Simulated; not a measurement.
# RbCu4As3: from a guess to a relaxed structure, part 2 of 2

The task: take a trial cell of RbCu4As3 to zero force and stress.

DFT PBE, scalar-relativistic, plane waves, PAW. The steps go on from the part before.

## (4) Relaxation on the finer mesh

The end of the coarse run is made exact in the group found at a tolerance of 0.06 Å and reduced to its primitive cell.

input.yaml

```yaml
crystal:
  lattice:
    - [-3.287673943, 3.287673943, 3.287673943]
    - [3.287673943, -3.287673943, 3.287673943]
    - [3.287673943, 3.287673943, -3.287673943]
  atoms:
    - { symbol: Rb, position: [0.0, 0.0, 0.0] }
    - { symbol: Cu, position: [0.5, 0.5, 0.5] }
    - { symbol: Cu, position: [0.0, 0.0, 0.5] }
    - { symbol: Cu, position: [0.0, 0.5, 0.0] }
    - { symbol: Cu, position: [0.5, 0.0, 0.0] }
    - { symbol: As, position: [0.0, 0.5, 0.5] }
    - { symbol: As, position: [0.5, 0.0, 0.5] }
    - { symbol: As, position: [0.5, 0.5, 0.0] }
basis:
  ecutwfc: 420
kpoints:
  mp_grid: { grid: [8, 8, 8] }
hamiltonian:
  xc: pbe
scf:
  occupations: { method: gaussian, width: 0.1 }
output:
  forces: true
  stress: true
  eigenvalues: true
  write_density: true
  write_potential: true
  elf: true
  volumetric_format: npy
relax:
  adjacent_minimum: "off"
  f_tol: 0.01
  max_steps: 80
  cell: { stress_tol: 0.05 }
```

Run with:

```
> dft run input.yaml --threads 1 --pin off --max-ram 2560MiB --backend cpu --events-out ev --progress --plain --runs-dir out
```

The log of the run:

```text
Warning: RAYON_NUM_THREADS=1 ignored (pool sized by the plan → 1); use --threads N
Engine: dft, aarch64-unknown-linux-gnu
Pseudopotentials: kind: paw
Pseudopotential: Rb, paw, valence charge 9, recommended cutoff 420 eV (normal), Rb.paw
Pseudopotential: Cu, paw, valence charge 19, recommended cutoff 420 eV (normal), Cu.paw
Pseudopotential: As, paw, valence charge 15, recommended cutoff 420 eV (normal), As.paw
Functional definition: PBE
  parameter kappa = 0.804
  parameter beta = 0.06672455060314922
  exchange = pbe_x(kappa = kappa, mu = beta*pi^2/3)
  correlation = pbe_c(beta = beta)
Crystal: 8 atoms, lattice volume = 142.143 Å³
Basis set: ecut = 420 eV, 2779 PW (Γ), exchange–correlation on 80×80×80 points (8 copies of the dense FFT grid, shifted against one another)
Bands: 78, of which v1, the nominal top of the filled ones, is band 65 counted from 1 (64 counted from 0)
Symmetry: 48 space group operations
Space group: Im-3m (ITA 229), of the structure as read, at distance tolerance 5.2e-5 Å
k-points: 29 of 512
Non-local potential: Rb, projectors of the file, l = 0: 3, l = 1: 2, l = 2: 2
Non-local potential: Cu, projectors of the file, l = 0: 3, l = 1: 2, l = 2: 3, l = 3: 1
Non-local potential: As, projectors of the file, l = 0: 2, l = 1: 2, l = 2: 3, l = 3: 1
PAW form: soft (Blöchl's): semilocal exchange-correlation on the pseudo side does not see the compensation charge
PAW one-centre angular grid: Rb, 110 points (default); XC on 64 Gauss nodes
PAW one-centre angular grid: Cu, 590 points (default); XC on 64 Gauss nodes
PAW one-centre angular grid: As, 590 points (default); XC on 64 Gauss nodes
Initial density: superposition of atomic densities (neutral atoms: chi_scale 0, normalization atom), corrected by the library's trained network
Initial wavefunctions: pseudopotential atomic-orbital guess
Functional: x = pbe(κ = 0.804, μ = 0.2195149727645171), c = pbe(β = 0.06672455060314922)
SCF iter   1: F=—  HF=-44332.545285 eV  |F-HF|=—  |Δ(HF+E_count)|=         —  Δρ=2.39e-3  dr2=7.81e-3  ethr=1.77e-3  ⟨swp⟩=5.5  Hψ=8060  notcnv=0  defer=43
preconditioner: auto → Kerker (q_TF=auto, 2.688 Å⁻¹)  [metal: Δε(μ)=0.030 eV  Ē_g=8.240 eV  σ=0.100 eV  W_gap=0.17  n_scr=42 (ndim 8)  ℏωp=25.3 eV  f_vac=0.000  D(μ)=3.47/eV (n_scr^D=18)]
SCF iter   2: F=—  HF=-44332.545151 eV  |F-HF|=—  |Δ(HF+E_count)|=   1.34e-4  Δρ=1.30e-3  dr2=2.66e-3  ethr=6.01e-6  ⟨swp⟩=2.1  Hψ=3603  notcnv=0  defer=52
SCF iter   3: F=—  HF=-44332.544545 eV  |F-HF|=—  |Δ(HF+E_count)|=   6.06e-4  Δρ=9.99e-4  dr2=1.20e-3  ethr=2.05e-6  ⟨swp⟩=2.0  Hψ=3088  notcnv=0  defer=52
SCF iter   4: F=—  HF=-44332.544238 eV  |F-HF|=—  |Δ(HF+E_count)|=   3.07e-4  Δρ=2.08e-4  dr2=7.19e-5  ethr=9.20e-7  ⟨swp⟩=2.0  Hψ=2910  notcnv=0  defer=52
SCF iter   5: F=—  HF=-44332.544232 eV  |F-HF|=—  |Δ(HF+E_count)|=   6.39e-6  Δρ=8.01e-5  dr2=9.21e-6  ethr=5.53e-8  ⟨swp⟩=2.0  Hψ=3485  notcnv=0  defer=52
SCF iter   6: F=—  HF=-44332.544231 eV  |F-HF|=—  |Δ(HF+E_count)|=   4.55e-7  Δρ=1.96e-5  dr2=9.34e-7  ethr=7.08e-9  ⟨swp⟩=2.0  Hψ=3503  notcnv=0  defer=52
SCF iter   7: F=—  HF=-44332.544230 eV  |F-HF|=—  |Δ(HF+E_count)|=   9.56e-7  Δρ=1.04e-5  dr2=2.91e-7  ethr=7.19e-10  ⟨swp⟩=2.0  Hψ=3523  notcnv=0  defer=52
SCF iter   8: F=-44332.544230 eV  HF=-44332.544230 eV  |F-HF|=7.01e-8  |Δ(HF+E_count)|=   3.60e-8  Δρ=4.53e-6  dr2=8.56e-8  ethr=7.69e-11  ⟨swp⟩=13.3  Hψ=16326  notcnv=0
SCF 1 converged in 8 iterations: F = -44332.544230 eV  dr2 = 8.56e-8
relax step   1: F+E_penalty+E_count = -44332.54423014 eV  Δ(F+E_penalty+E_count) = +0.000e0 eV  max|allowed force component| = 3.859e-29 eV/Å  Δτ_max = 0.0000 Å  P = -0.365 GPa  Ω = 142.143 Å³  (8 SCF iters, dr2 threshold 1.00e-7 eV, accepted)
Crystal: 8 atoms, lattice volume = 140.940 Å³
Initial density: handed on by an earlier stage of this run
Initial wavefunctions: those handed on with the density
iter 1 solved again at ethr=2.62e-6 eV; its pass at ethr=3.10e-3 eV (dr2=3.40e-3 eV) is discarded
SCF iter   1: F=—  HF=-44332.545778 eV  |F-HF|=—  |Δ(HF+E_count)|=         —  Δρ=1.64e-3  dr2=2.78e-3  ethr=2.62e-6  ⟨swp⟩=2.1  Hψ=8795  notcnv=0
preconditioner: auto → Kerker (q_TF=auto, 2.692 Å⁻¹)  [metal: Δε(μ)=0.008 eV  Ē_g=8.273 eV  σ=0.100 eV  W_gap=0.05  n_scr=42 (ndim 8)  ℏωp=25.4 eV  f_vac=0.000  D(μ)=3.46/eV (n_scr^D=18)]
SCF iter   2: F=—  HF=-44332.545384 eV  |F-HF|=—  |Δ(HF+E_count)|=   3.93e-4  Δρ=3.22e-4  dr2=2.11e-4  ethr=2.14e-6  ⟨swp⟩=2.0  Hψ=2767  notcnv=0
SCF iter   3: F=—  HF=-44332.545300 eV  |F-HF|=—  |Δ(HF+E_count)|=   8.42e-5  Δρ=2.46e-4  dr2=1.18e-4  ethr=1.62e-7  ⟨swp⟩=2.1  Hψ=2579  notcnv=0
SCF iter   4: F=—  HF=-44332.545276 eV  |F-HF|=—  |Δ(HF+E_count)|=   2.35e-5  Δρ=6.49e-5  dr2=1.04e-5  ethr=9.07e-8  ⟨swp⟩=2.0  Hψ=2831  notcnv=0
SCF iter   5: F=—  HF=-44332.545277 eV  |F-HF|=—  |Δ(HF+E_count)|=   4.18e-7  Δρ=1.73e-5  dr2=1.37e-6  ethr=8.02e-9  ⟨swp⟩=2.0  Hψ=3061  notcnv=0
SCF iter   6: F=-44332.545276 eV  HF=-44332.545277 eV  |F-HF|=2.72e-7  |Δ(HF+E_count)|=   2.69e-7  Δρ=7.98e-6  dr2=1.80e-7  ethr=2.57e-10  ⟨swp⟩=11.3  Hψ=19494  notcnv=0
SCF 2 converged in 6 iterations: F = -44332.545276 eV  dr2 = 1.80e-7
  Residual-converged pass: ⟨swp⟩=1.0  Hψ=2378  notcnv=0  max |occ|·‖R‖ = 7.0e-9 eV (tolerance 1.0e-8 eV)  dr2=1.80e-7  dr2_onsite=1.97e-7  max |Δocc| = 1.5e-12
relax step   2: F+E_penalty+E_count = -44332.54527634 eV  Δ(F+E_penalty+E_count) = -1.046e-3 eV  max|allowed force component| = 4.203e-29 eV/Å  Δτ_max = 0.0000 Å  P = +0.194 GPa  Ω = 140.940 Å³  energy of the carried Pulay correction = +3.850e-4 eV  (6 SCF iters, dr2 threshold 3.34e-7 eV, accepted)
Crystal: 8 atoms, lattice volume = 141.355 Å³
iter 1 solved again at ethr=3.26e-7 eV; its pass at ethr=3.10e-3 eV (dr2=4.24e-4 eV) is discarded
SCF iter   1: F=—  HF=-44332.545451 eV  |F-HF|=—  |Δ(HF+E_count)|=         —  Δρ=5.65e-4  dr2=3.32e-4  ethr=3.26e-7  ⟨swp⟩=2.0  Hψ=8247  notcnv=0
preconditioner: auto → Kerker (q_TF=auto, 2.690 Å⁻¹)  [metal: Δε(μ)=0.013 eV  Ē_g=8.273 eV  σ=0.100 eV  W_gap=0.08  n_scr=42 (ndim 8)  ℏωp=25.4 eV  f_vac=0.000  D(μ)=3.47/eV (n_scr^D=18)]
SCF iter   2: F=—  HF=-44332.545424 eV  |F-HF|=—  |Δ(HF+E_count)|=   2.68e-5  Δρ=1.10e-4  dr2=2.42e-5  ethr=2.55e-7  ⟨swp⟩=2.0  Hψ=2769  notcnv=0
SCF iter   3: F=—  HF=-44332.545393 eV  |F-HF|=—  |Δ(HF+E_count)|=   3.10e-5  Δρ=8.47e-5  dr2=1.37e-5  ethr=1.86e-8  ⟨swp⟩=2.0  Hψ=2620  notcnv=0
SCF iter   4: F=—  HF=-44332.545391 eV  |F-HF|=—  |Δ(HF+E_count)|=   2.65e-6  Δρ=2.20e-5  dr2=1.06e-6  ethr=1.05e-8  ⟨swp⟩=2.0  Hψ=2841  notcnv=0
SCF iter   5: F=—  HF=-44332.545391 eV  |F-HF|=—  |Δ(HF+E_count)|=   1.25e-7  Δρ=5.56e-6  dr2=1.33e-7  ethr=8.15e-10  ⟨swp⟩=2.0  Hψ=3022  notcnv=0
SCF iter   6: F=-44332.545391 eV  HF=-44332.545391 eV  |F-HF|=2.39e-8  |Δ(HF+E_count)|=   3.16e-8  Δρ=2.61e-6  dr2=2.17e-8  ethr=7.22e-11  ⟨swp⟩=8.2  Hψ=14505  notcnv=0
SCF 3 converged in 6 iterations: F = -44332.545391 eV  dr2 = 2.17e-8
relax step   3: F+E_penalty+E_count = -44332.54539064 eV  Δ(F+E_penalty+E_count) = -1.143e-4 eV  max|allowed force component| = 5.085e-29 eV/Å  Δτ_max = 0.0000 Å  P = -0.002 GPa  Ω = 141.355 Å³  energy of the carried Pulay correction = +2.520e-4 eV  (6 SCF iters, dr2 threshold 9.39e-8 eV, accepted)
Initial wavefunctions: pseudopotential atomic-orbital guess (no wavefunctions were taken with the density)
iter 1 solved again at ethr=2.36e-7 eV; its pass at ethr=3.10e-3 eV (dr2=3.07e-4 eV) is discarded
SCF iter   1: F=—  HF=-44332.545104 eV  |F-HF|=—  |Δ(HF+E_count)|=         —  Δρ=1.13e-5  dr2=3.60e-8  ethr=2.36e-7  ⟨swp⟩=3.2  Hψ=13778  notcnv=0
eigensolver tolerance schedule: the retry pair's looser diagonalisation over-reported the residual by 8520.24 of it (diagonalisation noise at 1.84 of the residual, at the tolerance the schedule requests for it); recorded, not acted on — ethr = c·dr2/N_el stays at c = 1.0e-1
preconditioner: auto → Kerker (q_TF=auto, 2.690 Å⁻¹)  [metal: Δε(μ)=0.012 eV  Ē_g=8.269 eV  σ=0.100 eV  W_gap=0.07  n_scr=42 (ndim 8)  ℏωp=25.4 eV  f_vac=0.000  D(μ)=3.47/eV (n_scr^D=18)]
SCF iter   2: F=—  HF=-44332.545102 eV  |F-HF|=—  |Δ(HF+E_count)|=   1.78e-6  Δρ=9.04e-6  dr2=7.43e-8  ethr=2.77e-11  ⟨swp⟩=3.3  Hψ=5902  notcnv=0
SCF iter   3: F=—  HF=-44332.545102 eV  |F-HF|=—  |Δ(HF+E_count)|=  2.62e-10  Δρ=3.67e-6  dr2=1.45e-8  ethr=2.77e-11  ⟨swp⟩=2.1  Hψ=2819  notcnv=0
SCF iter   4: F=—  HF=-44332.545102 eV  |F-HF|=—  |Δ(HF+E_count)|=   3.19e-9  Δρ=8.27e-7  dr2=1.94e-9  ethr=1.12e-11  ⟨swp⟩=2.0  Hψ=3029  notcnv=0
SCF iter   5: F=—  HF=-44332.545102 eV  |F-HF|=—  |Δ(HF+E_count)|=  3.06e-10  Δρ=5.81e-7  dr2=1.03e-9  ethr=1.49e-12  ⟨swp⟩=2.0  Hψ=3690  notcnv=0
SCF iter   6: F=—  HF=-44332.545102 eV  |F-HF|=—  |Δ(HF+E_count)|=  3.06e-10  Δρ=2.00e-7  dr2=2.12e-10  ethr=1.00e-12  ⟨swp⟩=2.1  Hψ=3423  notcnv=0
SCF iter   7: F=-44332.545102 eV  HF=-44332.545102 eV  |F-HF|=1.46e-11  |Δ(HF+E_count)|=  5.82e-11  Δρ=6.45e-8  dr2=9.34e-12  ethr=1.00e-12  ⟨swp⟩=6.2  Hψ=10476  notcnv=0
SCF 4 converged in 7 iterations: F = -44332.545102 eV  dr2 = 9.34e-12
relax step   4: F+E_penalty+E_count = -44332.54510194 eV  Δ(F+E_penalty+E_count) = +2.887e-4 eV  max|allowed force component| = 2.923e-29 eV/Å  Δτ_max = 0.0000 Å  P = -0.000 GPa  Ω = 141.355 Å³  stress off target by 2.28e-4 GPa  SCF on the basis re-selected at this cell (its energy is not comparable with the rows above)  (7 SCF iters)
basis re-selected at this cell: Δ(F+E_penalty+E_count) = +2.887e-4 eV, ΔP = +0.002 GPa vs the last step (what re-selecting the basis moved, of the pressure what is left beyond the Pulay correction that the steps carried, after the strain that the cell walked since its last selection, with what the two solves' SCF thresholds leave and, on support functions, any second-order correction that the steps lacked; it is no measure of the basis error at this ecutwfc). This SCF's stress stands 2.28e-4 GPa from its target on what of the cell is left free (relax.cell.stress_tol is 5.00e-2 GPa) and its largest allowed force component is 2.92e-29 eV/Å (relax.f_tol is 1.00e-2 eV/Å): within both
SCF converged after 7 iterations
Free energy (F): -44332.545102 eV
Harris-Foulkes:  -44332.545102 eV  (|F-HF|=1.46e-11)
Internal energy: -44332.527751 eV  (E = F + TS)
E sigma→0 (E₀):  -44332.536426 eV
Entropy (-TS):   -0.017351 eV (-2.169 meV/atom)
Fermi energy:    12.237900 eV
--- Per-component energies (eV) ---
  E_band       = -2398.112453
  E_kinetic    = 1700.314762
  E_local      = -24255.145043  (includes V_loc(G=0)·N_el)
  E_nonlocal   = -244.207918
  E_hartree    = 11216.333703
  E_xc         = -720.240881
  E_vxc        = -828.462915  (∫ρ·V_xc dr)
  E_paw        = -14804.448838  (= ΣΔE_a)
  E_vpaw       = -1203.279825  (= ΣTr[D̂ρ^β])
  E_aug_tail   = 0.001249  (compensation charges beyond the density's cutoff)
  E_ewald      = -17225.134785
  E_smearing   = -0.017351  (= −TS)
  E_closure    = 0.000000  (closes the sum)
  Σ components = -44332.545102   (vs F -44332.545102, Δ=0.00e0)
--- Forces (eV/Å), atoms counted from 1 ---
  atom   1  Rb    -0.00000000     0.00000000     0.00000000
  atom   2  Cu     0.00000000    -0.00000000     0.00000000
  atom   3  Cu     0.00000000    -0.00000000    -0.00000000
  atom   4  Cu     0.00000000     0.00000000     0.00000000
  atom   5  Cu     0.00000000    -0.00000000    -0.00000000
  atom   6  As    -0.00000000    -0.00000000    -0.00000000
  atom   7  As     0.00000000     0.00000000     0.00000000
  atom   8  As     0.00000000     0.00000000     0.00000000
  max |Σ_I F_I| component: 1.53e-28 eV/Å
--- Stress (GPa, compression-positive) ---
       -0.000228       0.000000       0.000000
        0.000000      -0.000228       0.000000
       -0.000000      -0.000000      -0.000228
  P = ⅓ Tr σ = -0.0002 GPa (-0.002 kbar)
--- Band table (eV; the first three rows and the last of 29) ---
  k-point 0: bands = ["-100.2284", "-100.2281", "-100.2281", "-100.2281", "-57.6322", "-57.6322", "-57.6322", "-57.6305", "-57.6197", "-57.6197", "-57.6197", "-57.6184", "-57.6184", "-57.6184", "-57.6175", "-57.6175", "-23.6710", "-23.6710", "-23.6673", "-23.6673", "-23.6673", "-23.6564", "-23.5848", "-23.5848", "-23.5848", "-23.5843", "-23.5843", "-23.5843", "-23.5616", "-23.5567", "-23.5567", "-14.6698", "-0.1880", "0.7581", "0.7581", "0.7581", "2.1817", "2.1817", "7.8390", "7.8390", "7.8390", "8.9121", "8.9121", "8.9121", "9.0417", "9.0417", "9.2305", "9.4794", "9.4794", "9.4794", "9.5470", "9.5470", "9.5470", "9.7397", "9.7397", "9.7397", "9.9786", "9.9786", "9.9786", "9.9980", "9.9980", "10.1778", "10.1778", "10.1778", "11.7005", "11.7005", "11.7005", "12.6248", "13.7778", "13.7778", "13.7778", "17.8279", "17.8279", "19.9846", "19.9846", "19.9846", "20.3136", "21.2851"]
  k-point 1: bands = ["-100.2284", "-100.2282", "-100.2281", "-100.2281", "-57.6322", "-57.6322", "-57.6322", "-57.6306", "-57.6197", "-57.6197", "-57.6196", "-57.6184", "-57.6184", "-57.6183", "-57.6175", "-57.6175", "-23.6710", "-23.6705", "-23.6673", "-23.6673", "-23.6673", "-23.6569", "-23.5848", "-23.5848", "-23.5848", "-23.5843", "-23.5843", "-23.5843", "-23.5614", "-23.5568", "-23.5567", "-14.6691", "-0.1935", "0.7177", "0.7458", "0.8220", "2.1111", "2.2351", "7.6176", "7.7427", "7.9308", "8.9310", "8.9370", "8.9805", "9.0480", "9.0548", "9.2014", "9.4489", "9.4574", "9.4989", "9.5067", "9.5123", "9.5796", "9.6020", "9.6716", "9.7339", "9.8061", "9.9243", "9.9377", "9.9957", "10.0045", "10.1426", "10.3233", "10.4868", "11.9212", "11.9439", "12.0022", "12.6686", "13.5657", "13.8299", "14.0047", "17.9052", "17.9765", "19.3621", "19.4093", "19.5993", "20.4407", "20.6430"]
  k-point 2: bands = ["-100.2283", "-100.2282", "-100.2281", "-100.2281", "-57.6322", "-57.6322", "-57.6320", "-57.6308", "-57.6196", "-57.6196", "-57.6194", "-57.6185", "-57.6185", "-57.6182", "-57.6178", "-57.6176", "-23.6709", "-23.6691", "-23.6673", "-23.6672", "-23.6672", "-23.6583", "-23.5847", "-23.5847", "-23.5847", "-23.5843", "-23.5843", "-23.5843", "-23.5609", "-23.5573", "-23.5568", "-14.6673", "-0.1950", "0.6298", "0.7165", "0.9733", "1.9356", "2.3557", "7.2559", "7.6153", "8.1714", "8.5639", "8.7818", "8.9129", "9.1365", "9.2166", "9.2723", "9.2948", "9.3416", "9.4404", "9.5235", "9.5393", "9.5890", "9.6198", "9.6201", "9.7179", "9.7555", "9.8663", "9.9329", "10.0555", "10.0885", "10.1849", "10.4495", "10.7782", "11.8886", "12.6084", "12.6357", "13.1341", "13.2638", "13.9513", "14.8164", "17.6529", "17.8910", "18.0075", "18.9617", "18.9856", "19.6030", "19.7388"]
  k-point 28: bands = ["-100.2282", "-100.2282", "-100.2282", "-100.2281", "-57.6330", "-57.6314", "-57.6314", "-57.6314", "-57.6199", "-57.6199", "-57.6188", "-57.6188", "-57.6188", "-57.6176", "-57.6176", "-57.6176", "-23.6754", "-23.6672", "-23.6672", "-23.6672", "-23.6616", "-23.6616", "-23.5845", "-23.5845", "-23.5845", "-23.5844", "-23.5844", "-23.5844", "-23.5596", "-23.5596", "-23.5556", "-14.6603", "0.5725", "0.5725", "0.5725", "0.9206", "0.9206", "2.8541", "6.3934", "6.3934", "6.3934", "8.5552", "8.5552", "8.5552", "9.2049", "9.2049", "9.2049", "9.2716", "9.2716", "9.2716", "9.7324", "9.7754", "9.7754", "9.7754", "9.7852", "9.7852", "9.9920", "9.9920", "10.2054", "10.2054", "10.2054", "12.7267", "12.7267", "12.7267", "13.5014", "13.5014", "13.5014", "14.0067", "14.8176", "14.8176", "14.8176", "15.4064", "17.0165", "17.0165", "18.3756", "18.3756", "18.3756", "18.6468"]
--- Relaxed structure (3 steps of the walk, 3 accepted, 1 SCFs on fresh bases) ---
  F+E_penalty+E_count = -44332.54510194 eV   max|allowed force component| = 2.923e-29 eV/Å   (the final SCF, on the basis selected at the relaxed cell)
  cell:  # Å, volume = 141.3549 Å³
    - [-3.281584791756068, 3.281584791756068, 3.281584791756068]
    - [3.281584791756068, -3.281584791756068, 3.281584791756068]
    - [3.281584791756068, 3.281584791756068, -3.281584791756068]
  atoms:
    - { symbol: Rb, position: [1.7424403704541305e-36, 1.0035121696779127e-36, 2.0976026348586437e-36] }
    - { symbol: Cu, position: [0.5, 0.5, 0.5] }
    - { symbol: Cu, position: [0.0, 0.0, 0.5] }
    - { symbol: Cu, position: [0.0, 0.5, 0.0] }
    - { symbol: Cu, position: [0.5, 0.0, 0.0] }
    - { symbol: As, position: [-1.9802716968525276e-35, 0.5, 0.5] }
    - { symbol: As, position: [0.5, -3.859832010337365e-35, 0.5] }
    - { symbol: As, position: [0.5, 0.5, -2.0505737772919292e-35] }
```

Run time: 2.8 min. Hardware: 1 thread of Arm Neoverse N1, shared host; peak memory 0.59 GiB.

Step by step:

```csv
step,E - E(step 1) (eV/cell),largest force component (eV/Å),pressure (GPa),volume (Å³)
1,0.0000,0.0000,-0.37,142.14
2,-0.0010,0.0000,0.19,140.94
3,-0.0012,0.0000,0.00,141.35
4,-0.0009,0.0000,0.00,141.35
```

Step 1 is the start. Step 4 repeats the geometry before it on a plane-wave basis chosen anew for that cell, so its energy need not be comparable with the rows above.

Lengths and angles in the start's conventional setting:

|  | before | after | change |
| --- | --- | --- | --- |
| a (Å) | 6.575 | 6.563 | -0.2 % |
| b (Å) | 6.575 | 6.563 | -0.2 % |
| c (Å) | 6.575 | 6.563 | -0.2 % |
| volume (Å³/atom) | 17.77 | 17.67 | -0.6 % |
| shortest distance (Å) | 2.847 | 2.842 | -0.2 % |
| space group (0.01 Å) | Im-3m | Im-3m | same |

Forces and stress were held to the start's 48 operations: a distortion of lower symmetry was not tested.

The maps below are laid out on this run's own conventional cell (a, b, c = 6.563, 6.563, 6.563 Å).

Density in a lattice plane of the grid's cell (edges 6.56 and 6.56 Å, at 0.000 of the third edge), which holds Rb and As.

Ten even steps from ' ' (0.09 e/Å³) to '@' (33.53 e/Å³):
```
                      ::==::                    
                                                
                                                
                                                
                                                
                                                
                                                
                                                
==::                  ::==::                  ::
@@++..              ..++@@++..              ..++
==::                  ::==::                  ::
                                                
                                                
                                                
                                                
                                                
                                                
                                                
                      ::==::                    
                    ..++@@++..                  
```
Columns run along the first of these edges and rows up along the second, over one cell in 24 and 20 even steps from the bottom left corner. Atoms in the plane (fractional): Rb at (0.00, 0.00), As at (0.50, 0.00), As at (0.50, 0.50), As at (0.00, 0.50).

ELF in the same plane.

Ten even steps from '0' (0.00) to '9' (0.84):
```
469951157864346875115996
999730146776667764103799
886310134666666643101368
211011123333333332111011
111111222222222222211111
655432222333333322223455
887642223566666532224678
777753235676667653235777
346753235664336653235764
435653235653435653235653
346753235663346653235764
777753235676667653235777
887642223566666532224678
655432222333333322223455
111111222222222222211111
211011123333333332111011
886310134666666643101368
999730146776667764103799
469951157864346875115996
038961158863436885116983
```
Columns run along the first of these edges and rows up along the second, over one cell in 24 and 20 even steps from the bottom left corner. Atoms in the plane (fractional): Rb at (0.00, 0.00), As at (0.50, 0.00), As at (0.50, 0.50), As at (0.00, 0.50).

Both are smooth fields of the valence electrons: close to the nuclei they are not physical.

Maxima of ELF outside the ion cores: 0.71 in the shell around As, 1.0 Å from As.

## (5) Summary of results

The summary covers parts 1 to 2. Changes of volume or cell count from the first structure of part 1.

| quantity | value |
| --- | --- |
| symmetry at the end (tolerance 0.05 Å) | space group Im-3m (No. 229) |
| conventional cell | a = 6.563 Å, b = 6.563 Å, c = 6.563 Å, α = 90.00°, β = 90.00°, γ = 90.00° |
| volume | 17.67 Å³/atom |
| energy over the elements | +0.49 eV/atom |
| gap on the mesh | none (metal) |

**Reading.** The space group Im-3m (No. 229) is kept, and the volume per atom shrinks by 12.1 % from the first guess. The formation energy is positive, so the separate elements lie lower. No finished test with a distortion of lower symmetry is shown, so the end may be a saddle point.
